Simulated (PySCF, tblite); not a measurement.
**C2H12GeOSi3: geometry, infrared bands and NMR shifts**

What infrared bands and NMR shifts should C2H12GeOSi3 (`O=[CH][GeH2][CH2][SiH2][SiH2][SiH3]`) show?

Programs: tblite 0.8.0 and PySCF 2.14.0, with density-fitted response routines of our own. Each step states its level of theory. These are calculated values for one molecule in the gas phase, unless marked as measured. Atoms count from 0, in the outputs and in this text.

### Step 1. The starting structure

19 atoms, charge 0, multiplicity 1; geometry from: force field or distance geometry start.

Bonds of the start (Å): O0–C1 1.22, C1–Ge2 1.90, Ge2–C3 1.96, C3–Si4 1.88, Si4–Si5 2.23, Si5–Si6 2.23, C1–H7 1.10, Ge2–H8 1.55, Ge2–H9 1.54, C3–H10 1.10, C3–H11 1.10, Si4–H12 1.47, Si4–H13 1.47, Si5–H14 1.47, Si5–H15 1.47, Si6–H16 1.46, Si6–H17 1.47, Si6–H18 1.47.

### Step 2. Relaxing the molecule with GFN2-xTB

What the job is given:

```
{"job": {"kind": "relax", "xc": "GFN2-xTB", "basis": "xTB"}, "charge": 0, "multiplicity": 1}
O      3.775800    -1.055700    -0.442600
C      3.012300    -0.707700     0.447600
Ge     1.864300     0.793700     0.221200
C      0.663500     0.494000    -1.299400
Si    -0.326400    -1.080900    -1.023400
Si    -1.600300    -0.912400     0.797000
Si    -2.686700     1.036700     0.744300
H      3.009800    -1.258500     1.395200
H      1.024500     1.015500     1.505200
H      2.702200     2.061300    -0.053600
H     -0.031000     1.344900    -1.397500
H      1.263100     0.383400    -2.214900
H     -1.203100    -1.284500    -2.185500
H      0.587900    -2.227600    -0.898400
H     -0.740500    -0.944900     1.994700
H     -2.557200    -2.024000     0.852800
H     -3.522800     1.092200    -0.456500
H     -3.534100     1.148500     1.944800
H     -1.711000     2.135400     0.724900
```

Command:

```bash
OMP_NUM_THREADS=1 python probes_run.py task.json out
```

One launch serves the whole session: the jobs run in the order shown.

**Question.** This job is followed by: GFN2-xTB harmonic vibrations, gas phase; GIAO PBE0/pcSseg-1 NMR shielding, non-relativistic, gas phase. What will the session give for the following? strongest single infrared mode (GFN2-xTB); zero-point energy (GFN2-xTB); 13C shifts against TMS (PBE0/pcSseg-1); 1H shifts against TMS (PBE0/pcSseg-1, means over atoms taken as alike); 17O shifts against H2O (PBE0/pcSseg-1); 73Ge shifts against GeMe4 (PBE0/pcSseg-1); 29Si shifts against TMS (PBE0/pcSseg-1).

The runs gave:

| quantity | value |
| --- | --- |
| strongest single infrared mode (GFN2-xTB) | 1969 cm⁻¹, 618 km/mol |
| zero-point energy (GFN2-xTB) | 71.6 kcal/mol |
| 13C shifts against TMS (PBE0/pcSseg-1) | 239.8, -8.8 ppm |
| 1H shifts against TMS (PBE0/pcSseg-1, means over atoms taken as alike) | 12.55, 4.49, 4.21, 3.64, 3.64, 0.27 ppm |
| 17O shifts against H2O (PBE0/pcSseg-1) | 937.4 ppm |
| 73Ge shifts against GeMe4 (PBE0/pcSseg-1) | -188 ppm |
| 29Si shifts against TMS (PBE0/pcSseg-1) | -72.5, -118.3, -132.4 ppm |

What this shows: Over 152 steps the energy fell by 0.396 eV; of the close pairs, Si4–Si5 changed most, 2.228 to 2.322 Å. All 51 modes are real, so the xTB geometry is a minimum. The strongest single mode, at 1969 cm⁻¹, moves mainly H9 and H8. GFN2-xTB is a fitted tight-binding method: band positions and strengths are rough. Its intensities can rank the bands wrongly. At PBE0/pcSseg-1: The largest span, 2038 ppm, is at O0, where the paramagnetic term is -996 ppm. Spin-orbit coupling is left out, which matters for shieldings and couplings at and beside the heavy atoms.

Wall-clock with 19 atoms in the input: PBE0/pcSseg-1 NMR shielding in PySCF, 94 s, on one thread of Arm Neoverse N1. The hosts were shared with other jobs.
